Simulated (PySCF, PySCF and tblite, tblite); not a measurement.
# C₆H₁₃Ga: a path driven as a shift of bonds, and NMR exchange

Aim: the barrier and rate of a shift of bonds in C₆H₁₃Ga (`C=C(C)[CH2][Ga]([CH3])[CH3]`), and what it does to NMR lines.

Computed with tblite 0.8.0 (tight binding) and PySCF 2.14.0 (DFT, with response routines of our own); each step states its level. Atoms count from 0 throughout.

## 1. The molecule as given

20 atoms, charge 0, multiplicity 1; geometry from: force field or distance geometry start.

Bonds of the start (Å): C0–C1 1.35, C0–H7 1.08, C0–H8 1.07, C1–C2 1.48, C1–C3 1.49, C2–H10 1.09, C2–H11 1.13, C2–H9 1.14, C3–Ga4 2.00, C3–H12 1.14, C3–H13 1.12, C5–H14 1.09, C5–H15 1.12, C5–H16 1.12, C6–H17 1.10, C6–H18 1.11, C6–H19 1.12, Ga4–C5 2.04, Ga4–C6 2.19.

## 2. GFN2-xTB relaxation, start minimum

What the job is given:

```
{"job": {"xc": "GFN2-xTB", "basis": "xTB", "kind": "relax"}, "charge": 0, "multiplicity": 1}
C     -2.507000    -1.453200     0.346200
C     -1.852800    -0.347500    -0.055400
C     -2.539500     0.959900    -0.031900
C     -0.430200    -0.509800    -0.481800
Ga     1.075100     0.418400     0.456400
C      1.996200     1.713700    -0.822900
C      2.789600    -0.933500     0.566800
H     -3.535200    -1.377200     0.668900
H     -1.977400    -2.380300     0.328300
H     -3.336700     0.863800    -0.838100
H     -1.903100     1.825000    -0.195400
H     -3.078800     1.017900     0.962000
H     -0.060200    -1.546100    -0.191300
H     -0.421300    -0.469500    -1.601800
H      2.112500     1.054300    -1.677300
H      1.474700     2.667200    -1.107300
H      2.994600     1.971900    -0.388300
H      3.660400    -0.288700     0.732700
H      2.622400    -1.695100     1.358400
H      2.911400    -1.480700    -0.397200
```

Started as:

```
OMP_NUM_THREADS=1 python ens_run.py task.json out
```

One launch serves the whole session.

The log of the run:

```text
step      E/eV     max force
  0    -559.04784    2.066
  1    -559.30168    1.700
  2    -559.45095    1.220
  3    -559.57124    0.813
  4    -559.68047    0.730
  5    -559.73605    0.625
  6    -559.81273    0.738
  7    -559.84884    0.810
  8    -559.89934    0.581
  9    -559.93432    0.487
 10    -559.97190    0.415
 11    -560.00510    0.509
 12    -560.03168    0.478
 13    -560.05049    0.384
 14    -560.06505    0.399
 15    -560.07821    0.343
 16    -560.09411    0.474
 17    -560.11652    0.540
 18    -560.14082    0.379
 19    -560.15814    0.280
 20    -560.16941    0.256
 21    -560.18036    0.331
 22    -560.19193    0.270
 23    -560.20201    0.289
 24    -560.21078    0.299
 25    -560.22074    0.297
 26    -560.23458    0.409
 27    -560.25173    0.395
 28    -560.26851    0.404
 29    -560.28051    0.367
 30    -560.29166    0.313
 31    -560.30236    0.250
 32    -560.31624    0.182
 33    -560.32147    0.173
 34    -560.33265    0.229
 35    -560.34059    0.244
 36    -560.34933    0.194
 37    -560.35605    0.194
 38    -560.36413    0.226
 39    -560.37453    0.249
 40    -560.38520    0.226
 41    -560.39282    0.208
 42    -560.39923    0.172
 43    -560.40752    0.205
 44    -560.41564    0.199
 45    -560.42205    0.169
 46    -560.42717    0.147
 47    -560.43134    0.159
 48    -560.43640    0.206
 49    -560.44291    0.230
 50    -560.44952    0.205
 51    -560.45463    0.186
 52    -560.45781    0.121
 53    -560.45994    0.119
 54    -560.46184    0.092
 55    -560.46364    0.106
 56    -560.46499    0.099
 57    -560.46595    0.071
 58    -560.46661    0.062
 59    -560.46717    0.047
 60    -560.46769    0.052
 61    -560.46816    0.051
 62    -560.46858    0.070
 63    -560.46899    0.068
 64    -560.46944    0.046
 65    -560.46990    0.056
 66    -560.47034    0.055
 67    -560.47078    0.045
 68    -560.47126    0.049
 69    -560.47180    0.049
 70    -560.47243    0.053
 71    -560.47316    0.067
 72    -560.47407    0.078
 73    -560.47529    0.091
 74    -560.47679    0.080
 75    -560.47808    0.074
 76    -560.47904    0.086
 77    -560.47982    0.079
 78    -560.48061    0.060
 79    -560.48133    0.054
 80    -560.48186    0.057
 81    -560.48221    0.045
 82    -560.48247    0.040
 83    -560.48269    0.035
 84    -560.48289    0.029
 85    -560.48305    0.030
 86    -560.48315    0.024
 87    -560.48329    0.026
 88    -560.48342    0.026
 89    -560.48355    0.030
 90    -560.48369    0.032
 91    -560.48383    0.022
 92    -560.48397    0.022
 93    -560.48411    0.028
 94    -560.48423    0.025
 95    -560.48434    0.022
 96    -560.48446    0.025
 97    -560.48457    0.027
 98    -560.48470    0.026
 99    -560.48484    0.033
100    -560.48502    0.036
101    -560.48528    0.031
102    -560.48562    0.045
103    -560.48601    0.045
104    -560.48644    0.050
105    -560.48697    0.054
106    -560.48770    0.066
107    -560.48858    0.067
108    -560.48928    0.053
109    -560.48981    0.061
110    -560.49025    0.055
111    -560.49064    0.047
112    -560.49097    0.052
113    -560.49137    0.055
114    -560.49180    0.049
115    -560.49241    0.060
116    -560.49275    0.054
117    -560.49308    0.043
118    -560.49330    0.036
119    -560.49347    0.040
120    -560.49364    0.068
121    -560.49389    0.047
122    -560.49427    0.028
123    -560.49445    0.036
124    -560.49476    0.045
125    -560.49503    0.043
126    -560.49530    0.040
127    -560.49555    0.039
128    -560.49590    0.057
129    -560.49643    0.079
130    -560.49720    0.086
131    -560.49801    0.118
132    -560.49932    0.136
133    -560.50087    0.125
134    -560.50321    0.113
135    -560.50444    0.101
136    -560.50519    0.177
137    -560.50689    0.076
138    -560.50753    0.057
139    -560.50835    0.098
140    -560.50884    0.088
141    -560.50943    0.078
142    -560.50990    0.043
143    -560.51013    0.043
144    -560.51040    0.049
145    -560.51062    0.044
146    -560.51078    0.032
147    -560.51092    0.034
148    -560.51107    0.031
149    -560.51120    0.024
150    -560.51137    0.026
151    -560.51155    0.032
152    -560.51179    0.033
153    -560.51201    0.033
154    -560.51221    0.040
155    -560.51246    0.043
156    -560.51273    0.061
157    -560.51314    0.050
158    -560.51360    0.039
159    -560.51392    0.047
160    -560.51445    0.058
161    -560.51489    0.101
162    -560.51501    0.101
163    -560.51605    0.090
164    -560.51661    0.046
165    -560.51732    0.072
166    -560.51819    0.148
167    -560.51919    0.071
168    -560.52004    0.055
169    -560.52030    0.155
170    -560.52138    0.056
171    -560.52186    0.035
172    -560.52246    0.056
173    -560.52276    0.045
174    -560.52312    0.031
175    -560.52337    0.039
176    -560.52372    0.043
177    -560.52400    0.046
178    -560.52415    0.051
179    -560.52439    0.036
180    -560.52456    0.026
181    -560.52472    0.027
182    -560.52489    0.033
183    -560.52510    0.039
184    -560.52535    0.051
185    -560.52561    0.043
186    -560.52592    0.043
187    -560.52623    0.046
188    -560.52662    0.054
189    -560.52705    0.066
190    -560.52760    0.048
191    -560.52799    0.052
192    -560.52844    0.052
193    -560.52887    0.053
194    -560.52941    0.059
195    -560.52994    0.055
196    -560.53055    0.058
197    -560.53109    0.053
198    -560.53160    0.060
199    -560.53218    0.058
200    -560.53267    0.056
201    -560.53308    0.060
202    -560.53348    0.047
203    -560.53383    0.055
204    -560.53414    0.037
205    -560.53433    0.039
206    -560.53446    0.031
207    -560.53458    0.032
208    -560.53471    0.029
209    -560.53480    0.021
210    -560.53485    0.016
211    -560.53489    0.015
212    -560.53492    0.014
213    -560.53496    0.017
214    -560.53500    0.015
215    -560.53504    0.015
216    -560.53506    0.017
217    -560.53509    0.016
218    -560.53512    0.015
219    -560.53515    0.016
220    -560.53516    0.010
221    -560.53517    0.006
222    -560.53518    0.006
223    -560.53519    0.008
224    -560.53520    0.011
225    -560.53522    0.014
226    -560.53523    0.015
227    -560.53525    0.010
228    -560.53527    0.009
229    -560.53528    0.010
230    -560.53530    0.009
231    -560.53531    0.009
232    -560.53532    0.007
233    -560.53533    0.007
234    -560.53534    0.009
235    -560.53535    0.007
236    -560.53536    0.006
237    -560.53536    0.004
238    -560.53537    0.005
239    -560.53537    0.005
240    -560.53537    0.004
241    -560.53537    0.004
242    -560.53537    0.004
243    -560.53538    0.006
244    -560.53538    0.006
245    -560.53538    0.006
246    -560.53539    0.006
247    -560.53539    0.005
248    -560.53540    0.005
249    -560.53540    0.005
250    -560.53541    0.006
251    -560.53541    0.006
252    -560.53542    0.006
253    -560.53542    0.007
254    -560.53543    0.005
255    -560.53543    0.006
256    -560.53544    0.009
257    -560.53545    0.009
258    -560.53546    0.011
259    -560.53547    0.010
260    -560.53549    0.009
261    -560.53551    0.008
262    -560.53553    0.011
263    -560.53555    0.015
264    -560.53558    0.015
265    -560.53560    0.012
266    -560.53564    0.012
267    -560.53567    0.013
268    -560.53569    0.025
269    -560.53573    0.019
270    -560.53577    0.017
271    -560.53582    0.012
272    -560.53585    0.013
273    -560.53588    0.015
274    -560.53590    0.016
275    -560.53593    0.011
276    -560.53595    0.014
277    -560.53596    0.010
278    -560.53597    0.009
279    -560.53599    0.008
280    -560.53601    0.012
281    -560.53603    0.012
282    -560.53604    0.012
283    -560.53606    0.013
284    -560.53607    0.008
285    -560.53608    0.005
286    -560.53608    0.005
287    -560.53608    0.005
288    -560.53609    0.004
289    -560.53609    0.004
290    -560.53609    0.003
```

The energy fell by 1.488 eV, and the atoms moved 1.42 Å (root mean square).

## 3. Relaxed scan, to the middle

What the job is given:

```
{"job": {"xc": "GFN2-xTB", "basis": "xTB", "coordinate": [["d", [4, 3], 1], ["d", [4, 0], -1]], "kind": "drive"}, "charge": 0, "multiplicity": 1}
C     -1.947173    -1.819142     0.210141
C     -1.616760    -0.558384    -0.049554
C     -1.978901     0.565010     0.875491
C     -0.811706    -0.154951    -1.228997
Ga     1.118668     0.267826    -0.577293
C      2.334248     1.436448    -1.753015
C      1.791170    -0.489613     1.201405
H     -2.510065    -2.091736     1.087197
H     -1.682146    -2.622118    -0.458234
H     -2.632116     1.278703     0.372971
H     -1.064543     1.098767     1.168366
H     -2.479459     0.202557     1.769809
H     -0.793614    -0.944096    -1.987541
H     -1.217466     0.751594    -1.694028
H      3.385509     1.168733    -1.616693
H      2.089112     1.329521    -2.813535
H      2.230087     2.495024    -1.498058
H      2.110130     0.309722     1.876465
H      1.015110    -1.071953     1.703583
H      2.654766    -1.141234     1.042455
```

The log of the run:

```text
point  coordinate     E/eV
  0     -1.561     -560.52729
  1     -1.413     -560.49973
  2     -1.260     -560.46769
  3     -1.103     -560.43755
  4     -0.955     -560.38846
  5     -0.797     -560.38157
  6     -0.640     -560.36251
  7     -0.490     -560.30599
  8     -0.342     -560.22672
  9     -0.172     -560.20533
 10     -0.002     -560.16867
```

The highest point is number 10, 8.3 kcal/mol above the first.

## 4. Relaxed scan, from the middle, back

What the job is given:

```
{"job": {"xc": "GFN2-xTB", "basis": "xTB", "coordinate": [["d", [4, 3], 1], ["d", [4, 0], -1]], "kind": "drive"}, "charge": 0, "multiplicity": 1}
C     -0.793426    -1.304222    -0.783640
C     -1.375256    -0.096529    -0.331647
C     -2.139705    -0.086692     0.950647
C     -0.941587     1.137043    -0.881934
Ga     0.880579     0.048189    -0.238762
C      2.151408     0.099771    -1.827289
C      1.424602     0.131519     1.720387
H     -1.164231    -2.222876    -0.342530
H     -0.641592    -1.391380    -1.859158
H     -3.199900     0.044832     0.729012
H     -1.829103     0.747278     1.581246
H     -2.017562    -1.022715     1.494184
H     -0.814515     1.154343    -1.963865
H     -1.424998     2.033977    -0.510585
H      2.926642    -0.664574    -1.738712
H      1.613348    -0.057906    -2.763949
H      2.648404     1.072021    -1.873549
H      2.120470     0.960885     1.874502
H      0.577782     0.267000     2.395072
H      1.944427    -0.785591     2.010054
```

The log of the run:

```text
point  coordinate     E/eV
  0     -0.175     -560.20913
  1     -0.331     -560.26293
  2     -0.484     -560.31045
  3     -0.639     -560.36701
  4     -0.789     -560.39711
  5     -0.943     -560.42141
  6     -1.097     -560.43444
  7     -1.251     -560.44178
```

## 5. Relaxed scan, from the middle, on

job is that of step 4.

The log of the run:

```text
point  coordinate     E/eV
  0      0.172     -560.21322
  1      0.328     -560.26867
  2      0.481     -560.31640
  3      0.637     -560.36863
  4      0.787     -560.39809
  5      0.942     -560.42142
  6      1.097     -560.43541
  7      1.251     -560.44255
```

## 6. Nudged elastic band, leg 1

What the job is given:

```
{"job": {"xc": "GFN2-xTB", "basis": "xTB", "kind": "neb"}, "charge": 0, "multiplicity": 1}
C     -1.949771    -1.850377    -0.159178
C     -1.610268    -0.570292    -0.270017
C     -2.086488     0.465509     0.704308
C     -0.689095    -0.060206    -1.315678
Ga     1.154754     0.315758    -0.427570
C      2.461858     1.598072    -1.361017
C      1.653291    -0.592610     1.337700
H     -2.599505    -2.201909     0.624898
H     -1.604087    -2.589739    -0.863158
H     -2.701764     1.210658     0.199345
H     -1.217636     0.984387     1.131540
H     -2.665630     0.021436     1.510036
H     -0.579586    -0.778480    -2.134610
H     -1.055587     0.882627    -1.739619
H      3.497452     1.357687    -1.105761
H      2.358797     1.553139    -2.448993
H      2.280950     2.633550    -1.058349
H      2.544222    -1.214587     1.214399
H      1.880278     0.145910     2.112037
H      0.842594    -1.229392     1.699596
```

The log of the run:

```text
image   E - E0 / eV
  0       0.0000
  1       0.0400
  2       0.1745
  3       1.0673
  4       0.0820
  5       0.0237
  6       0.0000
```

The run did not converge, so its numbers are no properties of the molecule.

## 7. Saddle search, leg 1

What the job is given:

```
{"job": {"xc": "GFN2-xTB", "basis": "xTB", "kind": "saddle"}, "charge": 0, "multiplicity": 1}
C     -0.790716    -1.307440    -0.665615
C     -1.372546    -0.099748    -0.213621
C     -2.136994    -0.089910     1.068673
C     -0.938876     1.133824    -0.763908
Ga     0.883289     0.044971    -0.120736
C      2.154119     0.096552    -1.709263
C      1.427313     0.128300     1.838413
H     -1.161520    -2.226095    -0.224504
H     -0.638881    -1.394599    -1.741132
H     -3.197189     0.041614     0.847038
H     -1.826393     0.744060     1.699272
H     -2.014851    -1.025934     1.612210
H     -0.811804     1.151124    -1.845839
H     -1.422287     2.030758    -0.392559
H      2.929352    -0.667792    -1.620686
H      1.616059    -0.061125    -2.645923
H      2.651114     1.068803    -1.755523
H      2.123180     0.957666     1.992528
H      0.580493     0.263781     2.513098
H      1.947137    -0.788810     2.128080
```

The log of the run:

```text
step      E/eV     max force
  0    -560.16867   0.0463
  1    -560.17172   0.1490
  2    -560.17035   0.0390
  3    -560.17249   0.0584
  4    -560.17341   0.1036
  5    -560.17323   0.0428
  6    -560.17393   0.0235
  7    -560.17449   0.0532
  8    -560.17426   0.0145
  9    -560.17458   0.0210
 10    -560.17478   0.0168
 11    -560.17486   0.0063
 12    -560.17486   0.0172
 13    -560.17488   0.0051
 14    -560.17488   0.0090
 15    -560.17488   0.0277
 16    -560.17490   0.0109
 17    -560.17492   0.0164
 18    -560.17494   0.0081
 19    -560.17493   0.0345
 20    -560.17496   0.0057
 21    -560.17499   0.0059
 22    -560.17501   0.0132
 23    -560.17503   0.0133
 24    -560.17506   0.0142
 25    -560.17509   0.0133
 26    -560.17513   0.0142
 27    -560.17516   0.0236
 28    -560.17521   0.0088
 29    -560.17520   0.0394
 30    -560.17523   0.0054
 31    -560.17527   0.0064
 32    -560.17529   0.0151
 33    -560.17532   0.0160
 34    -560.17535   0.0118
 35    -560.17537   0.0149
 36    -560.17540   0.0083
 37    -560.17541   0.0083
 38    -560.17542   0.0073
 39    -560.17543   0.0042
 40    -560.17543   0.0036
lowest wavenumbers (cm-1): -168.1 42.9 75.4 103.2 118.0 122.7
```

Point group C1; 1 imaginary mode, 168i cm⁻¹, carried by Ga4, C0, C3, C5. It was not shown to link both ends.

## 8. Shieldings, start: PBE0/pcSseg-1

What the job is given:

```
{"job": {"kind": "nmr", "xc": "PBE0", "basis": "pcSseg-1", "pop": false}, "charge": 0, "multiplicity": 1}
C     -1.947173    -1.819142     0.210141
C     -1.616760    -0.558384    -0.049554
C     -1.978901     0.565010     0.875491
C     -0.811706    -0.154951    -1.228997
Ga     1.118668     0.267826    -0.577293
C      2.334248     1.436448    -1.753015
C      1.791170    -0.489613     1.201405
H     -2.510065    -2.091736     1.087197
H     -1.682146    -2.622118    -0.458234
H     -2.632116     1.278703     0.372971
H     -1.064543     1.098767     1.168366
H     -2.479459     0.202557     1.769809
H     -0.793614    -0.944096    -1.987541
H     -1.217466     0.751594    -1.694028
H      3.385509     1.168733    -1.616693
H      2.089112     1.329521    -2.813535
H      2.230087     2.495024    -1.498058
H      2.110130     0.309722     1.876465
H      1.015110    -1.071953     1.703583
H      2.654766    -1.141234     1.042455
```

The log of the run:

```text
coarse grid: 70632 points
cycle   1  E = -2160.3641735577  dE = -2.463e-01  |g| = 1.099e+00  |ddm| = 3.947e+00
cycle   2  E = -2160.2823355043  dE =  8.184e-02  |g| = 1.305e+00  |ddm| = 1.491e+00
cycle   3  E = -2160.5172075001  dE = -2.349e-01  |g| = 8.290e-02  |ddm| = 9.157e-01
cycle   4  E = -2160.5176943319  dE = -4.868e-04  |g| = 3.969e-02  |ddm| = 7.973e-02
cycle   5  E = -2160.5180508317  dE = -3.565e-04  |g| = 6.549e-03  |ddm| = 3.516e-02
cycle   6  E = -2160.5180582571  dE = -7.425e-06  |g| = 3.692e-03  |ddm| = 8.312e-03
cycle   7  E = -2160.5180616570  dE = -3.400e-06  |g| = 4.644e-04  |ddm| = 3.446e-03
final grid: 150376 points
cycle   8  E = -2160.5180690252  dE = -6.034e-08  |g| = 6.044e-04  |ddm| = 2.971e-03
cycle   9  E = -2160.5180689007  dE =  1.245e-07  |g| = 9.573e-04  |ddm| = 1.489e-03
cycle  10  E = -2160.5180691214  dE = -2.207e-07  |g| = 9.959e-05  |ddm| = 8.471e-04
cycle  11  E = -2160.5180691238  dE = -2.407e-09  |g| = 2.747e-05  |ddm| = 1.096e-04
cycle  12  E = -2160.5180691240  dE = -1.537e-10  |g| = 3.883e-06  |ddm| = 2.298e-05
converged SCF energy = -2160.5180691240

GIAO shielding tensors (ppm)
atom      isotropic    diamagn.    paramagn.     s11        s22        s33       span
  0 C       75.880     252.346    -176.467    -23.536    108.128    143.047    166.584
  1 C       32.077     262.260    -230.182    -91.237     23.124    164.345    255.582
  2 C      156.051     248.988     -92.937    137.454    145.672    185.027     47.573
  3 C      144.934     253.385    -108.450    121.736    140.404    172.663     50.927
  4 Ga    1043.409    2639.553   -1596.144    898.922    967.842   1263.463    364.541
  5 C      182.156     252.164     -70.008    162.737    187.251    196.480     33.742
  6 C      188.555     254.193     -65.637    164.554    195.908    205.204     40.650
  7 H       26.776      31.272      -4.496     23.482     25.632     31.215      7.733
  8 H       26.843      32.413      -5.569     23.491     25.427     31.613      8.122
  9 H       29.712      29.535       0.176     26.167     27.608     35.359      9.192
 10 H       30.363      32.708      -2.344     26.385     31.640     33.065      6.680
 11 H       29.726      30.909      -1.183     26.174     27.704     35.299      9.125
 12 H       29.428      33.186      -3.758     25.319     28.820     34.145      8.826
 13 H       29.504      32.741      -3.237     25.896     29.040     33.577      7.681
 14 H       31.090      29.222       1.868     26.244     28.846     38.178     11.934
 15 H       31.106      30.190       0.916     26.413     28.965     37.939     11.526
 16 H       31.451      30.191       1.260     27.391     28.272     38.690     11.298
 17 H       31.586      30.891       0.695     27.662     28.025     39.071     11.409
 18 H       30.595      33.351      -2.756     24.615     30.311     36.859     12.244
 19 H       31.658      30.250       1.408     27.202     28.132     39.641     12.439
```

Wall time 37 s (1 thread of AMD EPYC 7R43, shared host); peak memory 0.87 GiB.

In short: HOMO -6.30 eV, LUMO -0.88 eV; dipole 0.74 D.

[end of part 1 of 2]
